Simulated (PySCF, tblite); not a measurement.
# C6H13BrSi: geometry, infrared bands and NMR shifts

Wanted: the infrared bands and NMR shifts of C6H13BrSi (`C/C=C(/Br)C(C)(C)[SiH3]`), by calculation.

Computed with tblite 0.8.0 and PySCF 2.14.0, with density-fitted response routines of our own, on a single molecule in the gas phase. Atoms count from 0, in the outputs and in this text.

**1. The molecule as given**

21 atoms, charge 0, multiplicity 1; geometry from: force field or distance geometry start.

Bonds of the start (Å): C0–C1 1.47, C1–C2 1.30, C2–Br3 1.95, C2–C4 1.45, C4–C5 1.47, C4–C6 1.57, C4–Si7 1.88, C0–H8 1.11, C0–H9 1.13, C0–H10 1.10, C1–H11 1.11, C5–H12 1.07, C5–H13 1.13, C5–H14 1.14, C6–H15 1.10, C6–H16 1.10, C6–H17 1.13, Si7–H18 1.48, Si7–H19 1.45, Si7–H20 1.46.

**2. Relaxing the molecule with GFN2-xTB**

The job: settings as JSON, then the geometry in Å.

```
{"job": {"kind": "relax", "xc": "GFN2-xTB", "basis": "xTB"}, "charge": 0, "multiplicity": 1}
C      2.525500    -0.100900     0.365100
C      1.538400     0.705100     1.088400
C      0.254800     0.675200     0.881600
Br    -0.798800     1.869400     2.013300
C     -0.499400    -0.099000    -0.081100
C      0.126300    -1.064600    -0.992000
C     -1.043800     0.971900    -1.084700
Si    -2.106300    -0.715300     0.671500
H      2.693000    -1.135200     0.727400
H      3.522600     0.381500     0.603400
H      2.462700     0.027200    -0.724400
H      1.925100     1.365600     1.895200
H      0.891300    -1.733500    -0.642200
H      0.528700    -0.525200    -1.904500
H     -0.731800    -1.666500    -1.443600
H     -1.714800     1.675400    -0.563400
H     -0.221600     1.426600    -1.648500
H     -1.678800     0.376500    -1.800000
H     -2.827500     0.501100     1.103000
H     -1.900500    -1.536100     1.852700
H     -2.954100    -1.381900    -0.317700
```

The run is started by

```bash
$ OMP_NUM_THREADS=1 python probes_run.py task.json out
```

This one command runs all jobs of the session in turn.

The log of the run:

```text
step      E/eV     max force
  0    -686.46469    3.039
  1    -686.85128    1.071
  2    -686.96319    1.043
  3    -687.05205    0.818
  4    -687.14865    0.638
  5    -687.20718    0.434
  6    -687.23562    0.373
  7    -687.26735    0.470
  8    -687.30487    0.654
  9    -687.34163    0.559
 10    -687.36826    0.286
 11    -687.38534    0.270
 12    -687.40109    0.267
 13    -687.42107    0.329
 14    -687.43892    0.229
 15    -687.44927    0.193
 16    -687.45505    0.159
 17    -687.45943    0.142
 18    -687.46280    0.116
 19    -687.46526    0.102
 20    -687.46713    0.120
 21    -687.46891    0.098
 22    -687.47085    0.112
 23    -687.47281    0.104
 24    -687.47459    0.115
 25    -687.47612    0.091
 26    -687.47747    0.084
 27    -687.47876    0.087
 28    -687.48007    0.088
 29    -687.48140    0.094
 30    -687.48276    0.083
 31    -687.48424    0.091
 32    -687.48581    0.114
 33    -687.48721    0.109
 34    -687.48817    0.071
 35    -687.48880    0.062
 36    -687.48935    0.054
 37    -687.48993    0.075
 38    -687.49046    0.068
 39    -687.49086    0.048
 40    -687.49116    0.037
 41    -687.49146    0.048
 42    -687.49179    0.050
 43    -687.49218    0.049
 44    -687.49260    0.048
 45    -687.49306    0.053
 46    -687.49357    0.056
 47    -687.49406    0.058
 48    -687.49449    0.048
 49    -687.49487    0.046
 50    -687.49523    0.060
 51    -687.49558    0.055
 52    -687.49591    0.044
 53    -687.49621    0.031
 54    -687.49649    0.052
 55    -687.49679    0.059
 56    -687.49714    0.053
 57    -687.49752    0.054
 58    -687.49785    0.042
 59    -687.49815    0.044
 60    -687.49848    0.049
 61    -687.49886    0.052
 62    -687.49927    0.050
 63    -687.49962    0.046
 64    -687.49988    0.037
 65    -687.50008    0.027
 66    -687.50023    0.026
 67    -687.50035    0.024
 68    -687.50046    0.022
 69    -687.50058    0.023
 70    -687.50072    0.035
 71    -687.50090    0.039
 72    -687.50109    0.042
 73    -687.50124    0.029
 74    -687.50134    0.018
 75    -687.50142    0.019
 76    -687.50149    0.027
 77    -687.50157    0.022
 78    -687.50163    0.017
 79    -687.50168    0.017
 80    -687.50173    0.022
 81    -687.50178    0.022
 82    -687.50182    0.014
 83    -687.50185    0.013
 84    -687.50189    0.016
 85    -687.50193    0.023
 86    -687.50198    0.022
 87    -687.50203    0.012
 88    -687.50207    0.014
 89    -687.50210    0.015
 90    -687.50213    0.015
 91    -687.50217    0.015
 92    -687.50222    0.015
 93    -687.50228    0.019
 94    -687.50235    0.022
 95    -687.50245    0.029
 96    -687.50259    0.034
 97    -687.50274    0.029
 98    -687.50286    0.023
 99    -687.50297    0.024
100    -687.50309    0.025
101    -687.50322    0.024
102    -687.50331    0.020
103    -687.50336    0.017
104    -687.50340    0.021
105    -687.50344    0.022
106    -687.50349    0.015
107    -687.50355    0.016
108    -687.50358    0.017
109    -687.50368    0.037
110    -687.50382    0.051
111    -687.50403    0.052
112    -687.50423    0.035
113    -687.50440    0.033
114    -687.50447    0.049
115    -687.50468    0.036
116    -687.50484    0.030
117    -687.50503    0.026
118    -687.50513    0.024
119    -687.50521    0.018
120    -687.50525    0.013
121    -687.50528    0.013
122    -687.50532    0.013
123    -687.50538    0.015
124    -687.50542    0.016
125    -687.50546    0.018
126    -687.50551    0.027
127    -687.50559    0.029
128    -687.50566    0.022
129    -687.50572    0.015
130    -687.50576    0.015
131    -687.50581    0.016
132    -687.50586    0.022
133    -687.50591    0.018
134    -687.50597    0.019
135    -687.50603    0.018
136    -687.50609    0.022
137    -687.50618    0.020
138    -687.50625    0.020
139    -687.50630    0.018
140    -687.50634    0.017
141    -687.50638    0.014
142    -687.50641    0.013
143    -687.50644    0.011
144    -687.50645    0.010
145    -687.50647    0.010
```

Step by step: (not every step is listed)

```tsv
step	energy from step 0 (eV)	largest force (eV/Å)
0	0.0000	3.0395
1	-0.3866	1.0713
2	-0.4985	1.0434
3	-0.5874	0.8185
4	-0.6840	0.6383
5	-0.7425	0.4342
6	-0.7709	0.3729
7	-0.8027	0.4702
8	-0.8402	0.6541
21	-1.0042	0.0977
34	-1.0235	0.0711
47	-1.0294	0.0581
60	-1.0338	0.0487
73	-1.0366	0.0291
86	-1.0373	0.0215
99	-1.0383	0.0238
112	-1.0395	0.0349
125	-1.0408	0.0185
138	-1.0416	0.0201
140	-1.0417	0.0168
141	-1.0417	0.0141
142	-1.0417	0.0125
143	-1.0417	0.0107
144	-1.0418	0.0103
145	-1.0418	0.0096
```

Close pairs (by a distance rule), those that changed most:

```tsv
bond	before (Å)	after (Å)	change (Å)
C4–C5	1.468	1.529	+0.062
C4–Si7	1.878	1.936	+0.057
C5–H14	1.141	1.089	-0.053
C2–C4	1.447	1.496	+0.049
C5–H13	1.134	1.087	-0.046
C0–H9	1.133	1.087	-0.046
C6–H17	1.127	1.088	-0.038
C0–C1	1.465	1.499	+0.034
```

The final coordinates are the input of the step that follows.

**3. Vibrational analysis with GFN2-xTB**

The job: settings as JSON, then the geometry in Å.

```
{"job": {"kind": "ir", "xc": "GFN2-xTB", "basis": "xTB"}, "charge": 0, "multiplicity": 1}
C      2.647495    -0.132120     0.376407
C      1.566746     0.668441     1.038254
C      0.266456     0.721494     0.778208
Br    -0.721037     1.931151     1.934339
C     -0.641734     0.044687    -0.199333
C      0.065070    -1.036784    -1.017541
C     -1.188324     1.093802    -1.176279
Si    -2.103376    -0.762539     0.779820
H      2.430998    -1.197417     0.386252
H      3.583669     0.027209     0.905426
H      2.791602     0.177174    -0.657553
H      1.928456     1.298983     1.840572
H      0.445673    -1.831034    -0.380578
H      0.882623    -0.624999    -1.604493
H     -0.647639    -1.479623    -1.711325
H     -1.709075     1.895349    -0.657111
H     -0.375876     1.535594    -1.755176
H     -1.888131     0.630546    -1.869043
H     -3.168071     0.206051     1.012395
H     -1.566633    -1.294435     2.031765
H     -2.607813    -1.854585    -0.055478
```

The log of the run:

```text
mode    cm-1     km/mol
  1      33.6      0.56
  2      81.9      0.27
  3     121.1      0.69
  4     182.2      0.73
  5     188.2      0.23
  6     197.1      0.02
  7     219.4      0.54
  8     240.0      0.15
  9     266.7      1.54
 10     308.1      0.85
 11     325.8      0.80
 12     343.3      0.08
 13     349.8      2.14
 14     402.0      0.50
 15     505.0     10.14
 16     550.0     45.88
 17     571.8     56.14
 18     600.5     18.44
 19     732.7      3.97
 20     761.1    200.00
 21     788.8    247.23
 22     800.0     55.87
 23     814.5    246.72
 24     857.2     15.97
 25     962.0      8.89
 26     974.6     15.53
 27    1017.6      3.32
 28    1021.9      2.37
 29    1047.4     13.08
 30    1106.8     11.91
 31    1163.2      3.98
 32    1173.6      5.61
 33    1211.0      2.84
 34    1355.6      7.82
 35    1404.1      1.04
 36    1413.2      3.27
 37    1427.1      8.10
 38    1477.0      6.37
 39    1486.8      2.17
 40    1501.6      4.36
 41    1504.9      3.11
 42    1518.8      5.34
 43    1522.3      2.48
 44    1696.1     24.49
 45    2264.5    421.70
 46    2284.4    224.24
 47    2321.7    209.79
 48    2991.9     27.11
 49    3008.3     13.80
 50    3015.5     13.82
 51    3022.7     50.10
 52    3029.6      3.76
 53    3034.0     20.26
 54    3035.2     51.37
 55    3039.1     14.47
 56    3045.9     28.42
 57    3057.5     30.20
```

Which atoms move in the most intense modes:

```tsv
cm⁻¹	km/mol	atoms
572	56.1	H20 43 %, H18 38 %
761	200.0	H19 49 %, H18 30 %
789	247.2	H20 41 %, H19 40 %
800	55.9	H11 58 %
814	246.7	H18 41 %, H20 34 %, H11 10 %
2264	421.7	H20 95 %
2284	224.2	H19 96 %
2322	209.8	H18 96 %
```

**4. NMR shieldings: PBE0/pcSseg-1**

Settings changed since step 3:

```diff
@@ -1,2 +1,2 @@
-{"job": {"kind": "ir", "xc": "GFN2-xTB", "basis": "xTB"}, "charge": 0, "multiplicity": 1}
+{"job": {"kind": "nmr", "xc": "PBE0", "basis": "pcSseg-1"}, "charge": 0, "multiplicity": 1}
 C      2.647495    -0.132120     0.376407
```

With the program's defaults for keys left out, this is: GIAO PBE0/pcSseg-1 NMR shielding, non-relativistic, gas phase.

The log of the run:

```text
coarse grid: 76960 points
cycle   1  E = -3098.9960072779  dE = -5.243e-01  |g| = 7.921e-01  |ddm| = 4.206e+00
cycle   2  E = -3098.9833772696  dE =  1.263e-02  |g| = 5.967e-01  |ddm| = 7.768e-01
cycle   3  E = -3099.0380953890  dE = -5.472e-02  |g| = 2.102e-01  |ddm| = 6.117e-01
cycle   4  E = -3099.0482483554  dE = -1.015e-02  |g| = 6.781e-02  |ddm| = 2.535e-01
cycle   5  E = -3099.0492612020  dE = -1.013e-03  |g| = 1.789e-02  |ddm| = 7.981e-02
cycle   6  E = -3099.0493445910  dE = -8.339e-05  |g| = 3.947e-03  |ddm| = 2.498e-02
cycle   7  E = -3099.0493483811  dE = -3.790e-06  |g| = 1.101e-03  |ddm| = 5.229e-03
final grid: 162088 points
cycle   8  E = -3099.0493054897  dE =  1.866e-08  |g| = 1.383e-03  |ddm| = 4.788e-03
cycle   9  E = -3099.0493050884  dE =  4.012e-07  |g| = 1.853e-03  |ddm| = 3.674e-03
cycle  10  E = -3099.0493059652  dE = -8.768e-07  |g| = 1.223e-04  |ddm| = 2.165e-03
cycle  11  E = -3099.0493059694  dE = -4.203e-09  |g| = 1.808e-05  |ddm| = 1.582e-04
cycle  12  E = -3099.0493059695  dE = -3.774e-11  |g| = 5.392e-06  |ddm| = 2.031e-05
converged SCF energy = -3099.0493059695

GIAO shielding tensors (ppm)
atom      isotropic    diamagn.    paramagn.     s11        s22        s33       span
  0 C      169.896     249.075     -79.179    161.502    164.705    183.482     21.980
  1 C       56.369     252.702    -196.333    -35.447     72.192    132.362    167.809
  2 C       28.710     257.873    -229.163    -70.781     76.004     80.906    151.687
  3 Br    1924.940    3124.690   -1199.750   1299.697   1605.448   2869.674   1569.977
  4 C      149.282     243.525     -94.243    129.591    143.691    174.565     44.974
  5 C      159.411     248.655     -89.244    147.059    155.074    176.100     29.041
  6 C      156.533     246.443     -89.910    140.751    145.782    183.065     42.315
  7 Si     393.034     880.111    -487.078    349.694    368.689    460.718    111.024
  8 H       29.329      30.979      -1.650     24.221     30.282     33.485      9.264
  9 H       30.133      27.783       2.350     25.350     28.034     37.014     11.664
 10 H       29.485      30.485      -1.000     24.620     29.227     34.609      9.989
 11 H       25.611      31.833      -6.222     19.371     24.592     32.871     13.500
 12 H       29.837      32.429      -2.592     26.577     27.516     35.417      8.841
 13 H       30.033      32.653      -2.619     25.746     28.869     35.485      9.739
 14 H       30.471      31.591      -1.120     26.162     28.513     36.738     10.575
 15 H       29.343      30.667      -1.324     23.884     30.903     33.241      9.357
 16 H       30.447      30.443       0.004     27.128     27.982     36.232      9.104
 17 H       30.664      30.565       0.099     26.874     27.998     37.120     10.246
 18 H       27.378      30.066      -2.689     23.372     26.964     31.798      8.426
 19 H       27.624      29.422      -1.798     24.230     26.297     32.344      8.113
 20 H       28.122      30.044      -1.922     24.477     26.382     33.506      9.029
```

Run time: 2.5 min. Hardware: 1 thread of Intel Xeon at 2.50GHz, shared host; peak memory 1.1 GiB.

Shifts follow as δ = σ(reference) − σ, with reference shieldings (ppm) from runs at the same level and on the same kind of geometry: 1H TMS 31.72, 13C TMS 186.9, 29Si TMS 349.2, 79Br HBr 2622. The references are single molecules in the gas phase. Atoms listed in one row are averaged.

```tsv
atoms	environment	σ (ppm)	δ (ppm)	δ scaled to CDCl3
C2	fully substituted alkene carbon	28.7	158.2	137.7
C1	alkene CH	56.4	130.6	125.5
C4	allylic fully substituted sp3 carbon bonded to Si	149.3	37.6	34.8
C5, C6	methyl carbon	158.0	29.0	26.3
C0	allylic methyl carbon	169.9	17.0	14.7
H11	hydrogen on an alkene CH	25.61	6.11	5.86
H18, H19, H20	hydrogen on a silicon bonded to C	27.71	4.01	–
H8, H9, H10	hydrogen on an allylic methyl carbon	29.65	2.07	2.05
H12, H13, H14, H15, H16, H17	hydrogen on a methyl carbon	30.13	1.58	1.60
Br3	bromine bonded to C	1925	697	–
Si7	silicon bonded to C, 3 H	393.0	-43.9	–
```

The scaled column applies a straight-line fit of computed shieldings to shifts measured in CDCl3, with any fitted terms for Cl, Br or S neighbours (root-mean-square error 0.16 ppm for H, 1.9 ppm for C).

The run also stored atomic charges by several schemes (e):

```tsv
atoms	Mulliken	IAO	Hirshfeld	ESP fit
C0	-0.22	-0.42	-0.11	-0.59
C1	-0.11	-0.17	-0.06	0.37
C2	-0.12	-0.04	0.01	-0.72
Br3	-0.12	-0.04	0.00	-0.04
C4	-0.71	-0.21	-0.06	0.76
C5, C6	-0.16	-0.41	-0.12	-0.54
Si7	0.54	0.58	0.28	0.26
```

Mayer bond orders: C0–C1 1.07, C1–C2 1.90, C2–Br3 1.05, C2–C4 0.91, C4–C5 1.04, C4–C6 1.01, C4–Si7 0.82.

**5. Outcome**

| quantity | value |
| --- | --- |
| strongest single infrared mode (GFN2-xTB) | 2264 cm⁻¹, 422 km/mol |
| zero-point energy (GFN2-xTB) | 104.9 kcal/mol |
| 13C shifts against TMS (PBE0/pcSseg-1, means over atoms taken as alike) | 158.2, 130.6, 37.6, 29.0, 17.0 ppm |
| 1H shifts against TMS (PBE0/pcSseg-1, means over atoms taken as alike) | 6.11, 4.01, 2.07, 1.58 ppm |
| 79Br shifts against HBr (PBE0/pcSseg-1) | 697 ppm |
| 29Si shifts against TMS (PBE0/pcSseg-1) | -43.9 ppm |

In words: The optimisation took 145 steps and gained 1.042 eV; among the close pairs (by a distance rule), C4–C5 changed most, from 1.468 to 1.529 Å. No mode is imaginary among the 57: a minimum at this level. The strongest single mode, at 2264 cm⁻¹, moves mainly H20. GFN2-xTB is a fitted tight-binding method: band positions and strengths are rough. Its intensities can rank the bands wrongly. C2 stands next to heavy halogen, whose spin-orbit shielding this run leaves out, so the computed shift lies too far downfield, most of all for carbon beside Br or I. The most deshielded hydrogen is H11 (hydrogen on an alkene CH), at 6.11 ppm: olefinic region. At PBE0/pcSseg-1: The largest span, 1570 ppm, is at Br3, where the paramagnetic term is -1200 ppm. Spin-orbit coupling is left out, which matters for shieldings and couplings at and beside the heavy atoms.
